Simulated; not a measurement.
# CaY: candidate structures, part 3 of 4

3 trial structures of CaY are relaxed, then compared.

DFT PBE, scalar-relativistic, plane waves, PAW. Earlier steps stand in the parts before.

## (6) Full relaxation (candidate B)


input.yaml reads:

```yaml
crystal:
  lattice:
    - [6.5635398308, 0.0, 0.0]
    - [0.0, 6.5635398308, 0.0]
    - [0.0, 0.0, 6.5635398308]
  atoms:
    - { symbol: Ca, position: [0.844, 0.844, 0.844] }
    - { symbol: Ca, position: [0.656, 0.156, 0.344] }
    - { symbol: Ca, position: [0.344, 0.656, 0.156] }
    - { symbol: Ca, position: [0.156, 0.344, 0.656] }
    - { symbol: "Y", position: [0.15, 0.15, 0.15] }
    - { symbol: "Y", position: [0.35, 0.85, 0.65] }
    - { symbol: "Y", position: [0.65, 0.35, 0.85] }
    - { symbol: "Y", position: [0.85, 0.65, 0.35] }
basis:
  ecutwfc: 420
kpoints:
  mp_grid: { grid: [6, 6, 6] }
hamiltonian:
  xc: pbe
scf:
  occupations: { method: gaussian, width: 0.1 }
output:
  forces: true
  stress: true
  eigenvalues: true
relax:
  adjacent_minimum: "off"
  f_tol: 0.01
  max_steps: 80
  cell: { stress_tol: 0.05 }
```

Started as:

```sh
$ dft run input.yaml --threads 1 --pin off --max-ram 2560MiB --backend cpu --events-out ev --progress --plain --runs-dir out
```

Output:

```text
Warning: RAYON_NUM_THREADS=1 ignored (pool sized by the plan → 1); use --threads N
Engine: dft, aarch64-unknown-linux-gnu
Pseudopotentials: kind: paw
Pseudopotential: Ca, paw, valence charge 10, recommended cutoff 420 eV (normal), Ca.paw
Pseudopotential: Y, paw, valence charge 11, recommended cutoff 420 eV (normal), Y.paw
Functional definition: PBE
  parameter kappa = 0.804
  parameter beta = 0.06672455060314922
  exchange = pbe_x(kappa = kappa, mu = beta*pi^2/3)
  correlation = pbe_c(beta = beta)
Crystal: 8 atoms, lattice volume = 282.758 Å³
Basis set: ecut = 420 eV, 5497 PW (Γ), exchange–correlation on 90×90×90 points (8 copies of the dense FFT grid, shifted against one another)
Bands: 51, of which v1, the nominal top of the filled ones, is band 42 counted from 1 (41 counted from 0)
Symmetry: 12 space group operations
Space group: P213 (ITA 198), of the structure as read, at distance tolerance 6.6e-5 Å
k-points: 24 of 216 (time reversal used)
Non-local potential: Ca, projectors of the file, l = 0: 3, l = 1: 2, l = 2: 2
Non-local potential: Y, projectors of the file, l = 0: 3, l = 1: 2, l = 2: 2, l = 3: 1
PAW form: soft (Blöchl's): semilocal exchange-correlation on the pseudo side does not see the compensation charge
PAW one-centre angular grid: Ca, 110 points (default); XC on 64 Gauss nodes
PAW one-centre angular grid: Y, 590 points (default); XC on 64 Gauss nodes
Initial density: superposition of atomic densities (neutral atoms: chi_scale 0, normalization atom), corrected by the library's trained network
Initial wavefunctions: pseudopotential atomic-orbital guess
Functional: x = pbe(κ = 0.804, μ = 0.2195149727645171), c = pbe(β = 0.06672455060314922)
SCF iter   1: F=—  HF=-22659.921218 eV  |F-HF|=—  |Δ(HF+E_count)|=         —  Δρ=2.72e-3  dr2=4.91e-2  ethr=1.77e-3  ⟨swp⟩=7.2  Hψ=5363  notcnv=0
preconditioner: auto → Kerker (q_TF=auto, 2.229 Å⁻¹)  [metal: Δε(μ)=0.011 eV  Ē_g=1.852 eV  σ=0.100 eV  W_gap=0.06  n_scr=56 (ndim 8)  ℏωp=9.9 eV  f_vac=0.000  D(μ)=20.14/eV (n_scr^D=250)]
SCF iter   2: F=—  HF=-22659.920525 eV  |F-HF|=—  |Δ(HF+E_count)|=   6.93e-4  Δρ=1.58e-3  dr2=1.54e-2  ethr=5.85e-5  ⟨swp⟩=1.9  Hψ=1526  notcnv=0
SCF iter   3: F=—  HF=-22659.919255 eV  |F-HF|=—  |Δ(HF+E_count)|=   1.27e-3  Δρ=3.20e-4  dr2=7.05e-4  ethr=1.84e-5  ⟨swp⟩=2.0  Hψ=1450  notcnv=0
SCF iter   4: F=—  HF=-22659.919140 eV  |F-HF|=—  |Δ(HF+E_count)|=   1.15e-4  Δρ=8.06e-5  dr2=2.07e-5  ethr=8.40e-7  ⟨swp⟩=2.0  Hψ=1467  notcnv=0
SCF iter   5: F=—  HF=-22659.918996 eV  |F-HF|=—  |Δ(HF+E_count)|=   1.44e-4  Δρ=1.68e-5  dr2=1.57e-6  ethr=2.47e-8  ⟨swp⟩=2.5  Hψ=1817  notcnv=0
SCF iter   6: F=-22659.918995 eV  HF=-22659.918995 eV  |F-HF|=5.44e-9  |Δ(HF+E_count)|=   1.48e-7  Δρ=3.85e-6  dr2=4.97e-8  ethr=1.19e-10  ⟨swp⟩=8.9  Hψ=5642  notcnv=0
SCF 1 converged in 6 iterations: F = -22659.918995 eV  dr2 = 4.97e-8
relax step   1: F+E_penalty+E_count = -22659.91899544 eV  Δ(F+E_penalty+E_count) = +0.000e0 eV  max|allowed force component| = 7.067e-2 eV/Å  Δτ_max = 0.0000 Å  P = +0.971 GPa  Ω = 282.758 Å³  (6 SCF iters, dr2 threshold 1.00e-7 eV, accepted)
Crystal: 8 atoms, lattice volume = 291.141 Å³
Basis set: ecut = 420 eV, 5695 PW (Γ), exchange–correlation on 90×90×90 points (8 copies of the dense FFT grid, shifted against one another)
Initial density: handed on by an earlier stage of this run
Initial wavefunctions: those handed on with the density
iter 1 solved again at ethr=5.03e-6 eV; its pass at ethr=3.10e-3 eV (dr2=4.22e-3 eV) is discarded
SCF iter   1: F=—  HF=-22659.959255 eV  |F-HF|=—  |Δ(HF+E_count)|=         —  Δρ=1.09e-3  dr2=4.83e-3  ethr=5.03e-6  ⟨swp⟩=2.3  Hψ=6020  notcnv=0
preconditioner: auto → Kerker (q_TF=auto, 2.218 Å⁻¹)  [metal: Δε(μ)=0.004 eV  Ē_g=1.824 eV  σ=0.100 eV  W_gap=0.02  n_scr=56 (ndim 8)  ℏωp=9.7 eV  f_vac=0.000  D(μ)=22.11/eV (n_scr^D=250)]
SCF iter   2: F=—  HF=-22659.959017 eV  |F-HF|=—  |Δ(HF+E_count)|=   2.38e-4  Δρ=6.70e-4  dr2=1.87e-3  ethr=5.03e-6  ⟨swp⟩=1.0  Hψ=1224  notcnv=0
SCF iter   3: F=—  HF=-22659.959016 eV  |F-HF|=—  |Δ(HF+E_count)|=   4.41e-7  Δρ=1.05e-4  dr2=4.77e-5  ethr=2.23e-6  ⟨swp⟩=2.0  Hψ=1478  notcnv=0
SCF iter   4: F=—  HF=-22659.958875 eV  |F-HF|=—  |Δ(HF+E_count)|=   1.41e-4  Δρ=2.65e-5  dr2=3.92e-6  ethr=5.68e-8  ⟨swp⟩=2.8  Hψ=2330  notcnv=0
SCF iter   5: F=-22659.958874 eV  HF=-22659.958874 eV  |F-HF|=1.88e-8  |Δ(HF+E_count)|=   7.33e-7  Δρ=6.70e-6  dr2=1.07e-7  ethr=9.52e-10  ⟨swp⟩=7.6  Hψ=4725  notcnv=0
SCF 2 converged in 5 iterations: F = -22659.958874 eV  dr2 = 1.07e-7
relax step   2: F+E_penalty+E_count = -22659.95887431 eV  Δ(F+E_penalty+E_count) = -3.988e-2 eV  max|allowed force component| = 1.358e-2 eV/Å  Δτ_max = 0.0429 Å  P = +0.218 GPa  Ω = 291.141 Å³  energy of the carried Pulay correction = -2.334e-4 eV  (5 SCF iters, dr2 threshold 8.00e-7 eV, accepted)
Crystal: 8 atoms, lattice volume = 293.727 Å³
Basis set: ecut = 420 eV, 5743 PW (Γ), exchange–correlation on 90×90×90 points (8 copies of the dense FFT grid, shifted against one another)
iter 1 solved again at ethr=2.52e-7 eV; its pass at ethr=3.10e-3 eV (dr2=2.12e-4 eV) is discarded
SCF iter   1: F=—  HF=-22659.960993 eV  |F-HF|=—  |Δ(HF+E_count)|=         —  Δρ=2.25e-4  dr2=2.54e-4  ethr=2.52e-7  ⟨swp⟩=3.2  Hψ=5839  notcnv=0
preconditioner: auto → Kerker (q_TF=auto, 2.215 Å⁻¹)  [metal: Δε(μ)=0.008 eV  Ē_g=1.821 eV  σ=0.100 eV  W_gap=0.04  n_scr=56 (ndim 8)  ℏωp=9.7 eV  f_vac=0.000  D(μ)=22.16/eV (n_scr^D=250)]
SCF iter   2: F=—  HF=-22659.960966 eV  |F-HF|=—  |Δ(HF+E_count)|=   2.75e-5  Δρ=1.36e-4  dr2=8.55e-5  ethr=2.52e-7  ⟨swp⟩=1.9  Hψ=1281  notcnv=0
SCF iter   3: F=—  HF=-22659.960819 eV  |F-HF|=—  |Δ(HF+E_count)|=   1.46e-4  Δρ=2.38e-5  dr2=2.74e-6  ethr=1.02e-7  ⟨swp⟩=2.0  Hψ=1483  notcnv=0
SCF iter   4: F=—  HF=-22659.960819 eV  |F-HF|=—  |Δ(HF+E_count)|=   1.76e-8  Δρ=6.07e-6  dr2=2.05e-7  ethr=3.26e-9  ⟨swp⟩=2.1  Hψ=1541  notcnv=0
SCF iter   5: F=-22659.960819 eV  HF=-22659.960819 eV  |F-HF|=1.82e-9  |Δ(HF+E_count)|=   1.74e-8  Δρ=1.66e-6  dr2=1.12e-8  ethr=1.42e-10  ⟨swp⟩=4.7  Hψ=3735  notcnv=0
SCF 3 converged in 5 iterations: F = -22659.960819 eV  dr2 = 1.12e-8
relax step   3: F+E_penalty+E_count = -22659.96081947 eV  Δ(F+E_penalty+E_count) = -1.945e-3 eV  max|allowed force component| = 2.510e-3 eV/Å  Δτ_max = 0.0076 Å  P = -0.007 GPa  Ω = 293.727 Å³  energy of the carried Pulay correction = -3.040e-4 eV  (5 SCF iters, dr2 threshold 1.19e-7 eV, accepted)
Initial wavefunctions: pseudopotential atomic-orbital guess (no wavefunctions were taken with the density)
iter 1 solved again at ethr=1.04e-6 eV; its pass at ethr=3.10e-3 eV (dr2=8.71e-4 eV) is discarded
SCF iter   1: F=—  HF=-22659.961255 eV  |F-HF|=—  |Δ(HF+E_count)|=         —  Δρ=2.97e-5  dr2=3.04e-7  ethr=1.04e-6  ⟨swp⟩=4.0  Hψ=8308  notcnv=0
eigensolver tolerance schedule: the retry pair's looser diagonalisation over-reported the residual by 2868.18 of it (diagonalisation noise at 23.82 of the residual, at the tolerance the schedule requests for it); recorded, not acted on — ethr = c·dr2/N_el stays at c = 1.0e-1
preconditioner: auto → Kerker (q_TF=auto, 2.215 Å⁻¹)  [metal: Δε(μ)=0.001 eV  Ē_g=1.817 eV  σ=0.100 eV  W_gap=0.00  n_scr=56 (ndim 8)  ℏωp=9.7 eV  f_vac=0.000  D(μ)=22.23/eV (n_scr^D=250)]
SCF iter   2: F=—  HF=-22659.961121 eV  |F-HF|=—  |Δ(HF+E_count)|=   1.34e-4  Δρ=1.53e-5  dr2=8.13e-8  ethr=3.61e-10  ⟨swp⟩=3.2  Hψ=2144  notcnv=0
SCF iter   3: F=—  HF=-22659.961122 eV  |F-HF|=—  |Δ(HF+E_count)|=   5.35e-7  Δρ=1.13e-6  dr2=2.14e-9  ethr=9.67e-11  ⟨swp⟩=2.3  Hψ=2063  notcnv=0
SCF iter   4: F=—  HF=-22659.961122 eV  |F-HF|=—  |Δ(HF+E_count)|=   1.35e-9  Δρ=3.13e-7  dr2=4.98e-10  ethr=2.55e-12  ⟨swp⟩=2.1  Hψ=1453  notcnv=0
SCF iter   5: F=-22659.961122 eV  HF=-22659.961122 eV  |F-HF|=1.09e-11  |Δ(HF+E_count)|=  5.46e-11  Δρ=7.81e-8  dr2=3.43e-11  ethr=1.00e-12  ⟨swp⟩=3.8  Hψ=4141  notcnv=0
SCF 4 converged in 5 iterations: F = -22659.961122 eV  dr2 = 3.43e-11
relax step   4: F+E_penalty+E_count = -22659.96112155 eV  Δ(F+E_penalty+E_count) = -3.021e-4 eV  max|allowed force component| = 2.509e-3 eV/Å  Δτ_max = 0.0000 Å  P = -0.007 GPa  Ω = 293.727 Å³  stress off target by 6.85e-3 GPa  SCF on the basis re-selected at this cell (its energy is not comparable with the rows above)  (5 SCF iters)
basis re-selected at this cell: Δ(F+E_penalty+E_count) = -3.021e-4 eV, ΔP = -0.000 GPa vs the last step (what re-selecting the basis moved, of the pressure what is left beyond the Pulay correction that the steps carried, after the strain that the cell walked since its last selection, with what the two solves' SCF thresholds leave and, on support functions, any second-order correction that the steps lacked; it is no measure of the basis error at this ecutwfc). This SCF's stress stands 6.85e-3 GPa from its target on what of the cell is left free (relax.cell.stress_tol is 5.00e-2 GPa) and its largest allowed force component is 2.51e-3 eV/Å (relax.f_tol is 1.00e-2 eV/Å): within both
SCF converged after 5 iterations
Free energy (F): -22659.961122 eV
Harris-Foulkes:  -22659.961122 eV  (|F-HF|=1.09e-11)
Internal energy: -22659.849971 eV  (E = F + TS)
E sigma→0 (E₀):  -22659.905546 eV
Entropy (-TS):   -0.111151 eV (-13.894 meV/atom)
Fermi energy:    6.997489 eV
--- Per-component energies (eV) ---
  E_band       = -1202.708890
  E_kinetic    = 2320.804727
  E_local      = -5893.386795  (includes V_loc(G=0)·N_el)
  E_nonlocal   = 456.008067
  E_hartree    = 1927.685408
  E_xc         = -1234.345481
  E_vxc        = -1470.357996  (∫ρ·V_xc dr)
  E_paw        = -14734.597635  (= ΣΔE_a)
  E_vpaw       = -471.147854  (= ΣTr[D̂ρ^β])
  E_aug_tail   = -0.000012  (compensation charges beyond the density's cutoff)
  E_ewald      = -5502.018249
  E_smearing   = -0.111151  (= −TS)
  E_closure    = 0.000000  (closes the sum)
  Σ components = -22659.961122   (vs F -22659.961122, Δ=0.00e0)
--- Forces (eV/Å), atoms counted from 1 ---
  atom   1  Ca     0.00250852     0.00250852     0.00250852
  atom   2  Ca    -0.00250852    -0.00250852     0.00250852
  atom   3  Ca     0.00250852    -0.00250852    -0.00250852
  atom   4  Ca    -0.00250852     0.00250852    -0.00250852
  atom   5  Y     -0.00148879    -0.00148879    -0.00148879
  atom   6  Y      0.00148879     0.00148879    -0.00148879
  atom   7  Y     -0.00148879     0.00148879     0.00148879
  atom   8  Y      0.00148879    -0.00148879     0.00148879
  max |Σ_I F_I| component: 1.82e-17 eV/Å
--- Stress (GPa, compression-positive) ---
       -0.006853       0.000000       0.000000
        0.000000      -0.006853       0.000000
        0.000000       0.000000      -0.006853
  P = ⅓ Tr σ = -0.0069 GPa (-0.069 kbar)
--- Band table (eV; the first three rows and the last of 24) ---
  k-point 0: bands = ["-36.2070", "-36.1994", "-36.1994", "-36.1994", "-34.2588", "-34.2545", "-34.2545", "-34.2545", "-16.2290", "-16.2290", "-16.2290", "-16.2012", "-16.2012", "-16.2012", "-16.1606", "-16.1606", "-16.1599", "-16.1437", "-16.1437", "-16.1437", "-15.2896", "-15.2896", "-15.2896", "-15.2755", "-15.2755", "-15.2755", "-15.2687", "-15.2687", "-15.2639", "-15.2480", "-15.2480", "-15.2480", "2.6961", "5.7193", "5.7193", "5.7193", "6.1797", "6.1797", "6.1797", "6.8950", "6.8950", "6.8950", "7.1559", "7.1559", "7.1559", "7.4609", "7.4609", "7.6422", "7.6422", "7.6422", "7.6516"]
  k-point 1: bands = ["-36.2066", "-36.2006", "-36.1993", "-36.1987", "-34.2586", "-34.2553", "-34.2544", "-34.2540", "-16.2329", "-16.2320", "-16.2217", "-16.2074", "-16.2041", "-16.1882", "-16.1630", "-16.1612", "-16.1561", "-16.1453", "-16.1430", "-16.1417", "-15.2956", "-15.2906", "-15.2854", "-15.2790", "-15.2763", "-15.2716", "-15.2694", "-15.2669", "-15.2632", "-15.2527", "-15.2488", "-15.2486", "2.8156", "5.1569", "5.7195", "5.8076", "6.1126", "6.2006", "6.5914", "6.8136", "6.8204", "6.9467", "7.0198", "7.0573", "7.2804", "7.3555", "7.5234", "7.6557", "7.7016", "7.8131", "7.8768"]
  k-point 2: bands = ["-36.2054", "-36.2021", "-36.1990", "-36.1985", "-34.2581", "-34.2563", "-34.2542", "-34.2538", "-16.2366", "-16.2351", "-16.2187", "-16.2098", "-16.1991", "-16.1724", "-16.1714", "-16.1614", "-16.1487", "-16.1471", "-16.1431", "-16.1408", "-15.2992", "-15.2945", "-15.2858", "-15.2769", "-15.2751", "-15.2725", "-15.2697", "-15.2682", "-15.2609", "-15.2573", "-15.2518", "-15.2505", "3.1638", "4.4006", "5.7423", "5.9536", "6.0396", "6.2460", "6.6174", "6.6977", "6.8899", "6.9643", "7.0177", "7.0866", "7.1482", "7.3899", "7.5525", "7.7575", "7.8725", "7.9308", "8.1877"]
  k-point 23: bands = ["-36.2012", "-36.2012", "-36.2012", "-36.2012", "-34.2557", "-34.2557", "-34.2557", "-34.2557", "-16.2185", "-16.2185", "-16.2185", "-16.2185", "-16.1782", "-16.1782", "-16.1782", "-16.1782", "-16.1362", "-16.1362", "-16.1362", "-16.1362", "-15.3001", "-15.3001", "-15.3001", "-15.3001", "-15.2656", "-15.2656", "-15.2656", "-15.2656", "-15.2653", "-15.2653", "-15.2653", "-15.2653", "5.1076", "5.1076", "5.1076", "5.1076", "5.5705", "5.5705", "5.5705", "5.5705", "6.9559", "6.9559", "6.9559", "6.9559", "7.5716", "7.5716", "7.5716", "7.5716", "8.1860", "8.1860", "8.1860"]
--- Relaxed structure (3 steps of the walk, 3 accepted, 1 SCFs on fresh bases) ---
  F+E_penalty+E_count = -22659.96112155 eV   max|allowed force component| = 2.509e-3 eV/Å   (the final SCF, on the basis selected at the relaxed cell)
  cell:  # Å, volume = 293.7267 Å³
    - [6.64733902303347, 0.0, 7.7037197775489426e-34]
    - [1.9259299443872356e-34, 6.64733902303347, -1.2839532962581572e-34]
    - [1.0271626370065257e-33, -1.2839532962581572e-34, 6.64733902303347]
  atoms:
    - { symbol: Ca, position: [0.8471083175034162, 0.8471083175034162, 0.8471083175034162] }
    - { symbol: Ca, position: [0.6528916824965836, 0.15289168249658372, 0.34710831750341614] }
    - { symbol: Ca, position: [0.34710831750341614, 0.6528916824965836, 0.15289168249658372] }
    - { symbol: Ca, position: [0.15289168249658372, 0.34710831750341614, 0.6528916824965836] }
    - { symbol: Y, position: [0.14876523022894506, 0.14876523022894506, 0.14876523022894506] }
    - { symbol: Y, position: [0.3512347697710548, 0.8512347697710548, 0.648765230228945] }
    - { symbol: Y, position: [0.648765230228945, 0.3512347697710548, 0.8512347697710548] }
    - { symbol: Y, position: [0.8512347697710548, 0.648765230228945, 0.3512347697710548] }
```

Run time: 2.1 min. Hardware: 1 thread of Arm Neoverse V1, shared host; peak memory 0.57 GiB.

The steps of the relaxation:

| step | E - E(step 1) (eV/cell) | largest force component (eV/Å) | pressure (GPa) | volume (Å³) |
| --- | --- | --- | --- | --- |
| 1 | 0.0000 | 0.0707 | 0.97 | 282.76 |
| 2 | -0.0399 | 0.0136 | 0.22 | 291.14 |
| 3 | -0.0418 | 0.0025 | -0.01 | 293.73 |
| 4 | -0.0421 | 0.0025 | -0.01 | 293.73 |

Step 1 is the start. Step 4 repeats the geometry before it on a plane-wave basis chosen anew for that cell, so its energy need not be comparable with the rows above.

|  | before | after | change |
| --- | --- | --- | --- |
| a (Å) | 6.564 | 6.647 | +1.3 % |
| b (Å) | 6.564 | 6.647 | +1.3 % |
| c (Å) | 6.564 | 6.647 | +1.3 % |
| volume (Å³/atom) | 35.34 | 36.72 | +3.9 % |
| shortest distance (Å) | 3.479 | 3.473 | -0.2 % |
| space group (0.01 Å) | P2_13 | P2_13 | same |

The run keeps the 12 symmetry operations of the start, so it could not have lowered the symmetry.

## (7) Changing settings: chi_scale 0.0, eigensolver.kind davidson

input.yaml reads:

```yaml
crystal:
  lattice:
    - [6.647339023, 0.0, 0.0]
    - [0.0, 6.647339023, 0.0]
    - [0.0, 0.0, 6.647339023]
  atoms:
    - { symbol: Ca, position: [0.8471083175, 0.8471083175, 0.8471083175] }
    - { symbol: Ca, position: [0.6528916825, 0.1528916825, 0.3471083175] }
    - { symbol: Ca, position: [0.3471083175, 0.6528916825, 0.1528916825] }
    - { symbol: Ca, position: [0.1528916825, 0.3471083175, 0.6528916825] }
    - { symbol: "Y", position: [0.1487652302, 0.1487652302, 0.1487652302] }
    - { symbol: "Y", position: [0.3512347698, 0.8512347698, 0.6487652302] }
    - { symbol: "Y", position: [0.6487652302, 0.3512347698, 0.8512347698] }
    - { symbol: "Y", position: [0.8512347698, 0.6487652302, 0.3512347698] }
basis:
  ecutwfc: 420
kpoints:
  mp_grid: { grid: [6, 6, 6] }
hamiltonian:
  xc: pbe
scf:
  occupations: { method: gaussian, width: 0.1 }
  initial_density: { chi_scale: 0.0 }
  eigensolver: { kind: davidson }
output:
  forces: true
  eigenvalues: true
  stress: true
```

Started as:

```sh
$ dft run input.yaml --threads 1 --pin off --max-ram 2560MiB --backend cpu --events-out ev --progress --plain --runs-dir out
```

Output, shortened:

```text
Warning: RAYON_NUM_THREADS=1 ignored (pool sized by the plan → 1); use --threads N
[...]
[... 4 set-up lines as earlier in the session ...]
[...]
Crystal: 8 atoms, lattice volume = 293.727 Å³
[...]
  atom   5  Y     -0.00149272    -0.00149272    -0.00149272
  atom   6  Y      0.00149272     0.00149272    -0.00149272
  atom   7  Y     -0.00149272     0.00149272     0.00149272
  atom   8  Y      0.00149272    -0.00149272     0.00149272
[...]
--- Stress (GPa, compression-positive) ---
       -0.006875       0.000000       0.000000
        0.000000      -0.006875      -0.000000
        0.000000      -0.000000      -0.006875
  P = ⅓ Tr σ = -0.0069 GPa (-0.069 kbar)
--- Band table (eV; the first three rows and the last of 24) ---
[...]
```

Run time: 58 s. Hardware: 1 thread of Arm Neoverse V1, shared host; peak memory 0.5 GiB.

| run | ending | energy change | pressure (GPa) | gap (eV) | force (eV/Å) | cycles | time |
| --- | --- | --- | --- | --- | --- | --- | --- |
| step 6 | converged | 0 | 0.0 | 0.00 | 0.00 | - | 2.1 min |
| variant | converged | 0.0 meV/atom | 0.0 | 0.00 | 0.00 | 9 | 58 s |

Same state: the changed start and solver leaves the energy within 0.5 meV/atom.

## (8) Candidate C: rock salt type (Fm-3m, No. 225)

Symmetry: Fm-3m, No. 225, cubic system. The conventional cell has a = 6.611 Å, b = 6.611 Å, c = 6.611 Å, α = 90.00°, β = 90.00°, γ = 90.00°. Around Ca (site symmetry m-3m) lie 6 Y at 3.31 Å. Y (site symmetry m-3m) is surrounded by 6 Ca at 3.31 Å.

```xyz
2
Lattice="0.0000 3.3057 3.3057 3.3057 0.0000 3.3057 3.3057 3.3057 0.0000" Properties=species:S:1:pos:R:3 pbc="T T T"
Ca    0.0000    0.0000    0.0000
Y     3.3057    3.3057    3.3057
```

## (9) Quick check of gap, pressure and forces (candidate C)

input.yaml reads:

```yaml
crystal:
  lattice:
    - [0.0, 3.3056755084, 3.3056755084]
    - [3.3056755084, 0.0, 3.3056755084]
    - [3.3056755084, 3.3056755084, 0.0]
  atoms:
    - { symbol: Ca, position: [0.0, 0.0, 0.0] }
    - { symbol: "Y", position: [0.5, 0.5, 0.5] }
basis:
  ecutwfc: 420
kpoints:
  mp_grid: { grid: [6, 6, 6] }
hamiltonian:
  xc: pbe
scf:
  occupations: { method: gaussian, width: 0.1 }
  lower_state_search: "off"
output:
  forces: true
  stress: true
  eigenvalues: true
```

Started as:

```sh
$ dft run input.yaml --threads 1 --pin off --max-ram 2560MiB --backend cpu --events-out ev --progress --plain --runs-dir out
```

Output, shortened:

```text
[...]
SCF converged after 6 iterations
Free energy (F): -5664.067093 eV
[...]
E sigma→0 (E₀):  -5664.058213 eV
Entropy (-TS):   -0.017761 eV (-8.880 meV/atom)
Fermi energy:    7.269595 eV
[...]
--- Forces (eV/Å), atoms counted from 1 ---
  atom   1  Ca    -0.00000000     0.00000000     0.00000000
  atom   2  Y      0.00000000    -0.00000000    -0.00000000
[...]
--- Stress (GPa, compression-positive) ---
        1.179302       0.000000       0.000000
       -0.000000       1.179302      -0.000000
        0.000000      -0.000000       1.179302
  P = ⅓ Tr σ = 1.1793 GPa (11.793 kbar)
--- Band table (eV; the first three rows and the last of 16) ---
  k-point 0: bands = ["-36.3750", "-34.2894", "-16.3726", "-16.3726", "-16.3726", "-15.2962", "-15.2962", "-15.2962", "2.9000", "7.0761", "7.0761", "7.0761", "7.1895", "7.1895", "12.0157"]
[...]
```

Run time: 1.2 s. Hardware: 1 thread of Arm Neoverse V1, shared host; peak memory 0.3 GiB.

From the probe: pressure 1.2 GPa, largest force 0.00 eV/Å, gap on this mesh none (metal). The gap decides the next run's mesh: 14×14×14 points.

[end of part 3 of 4]
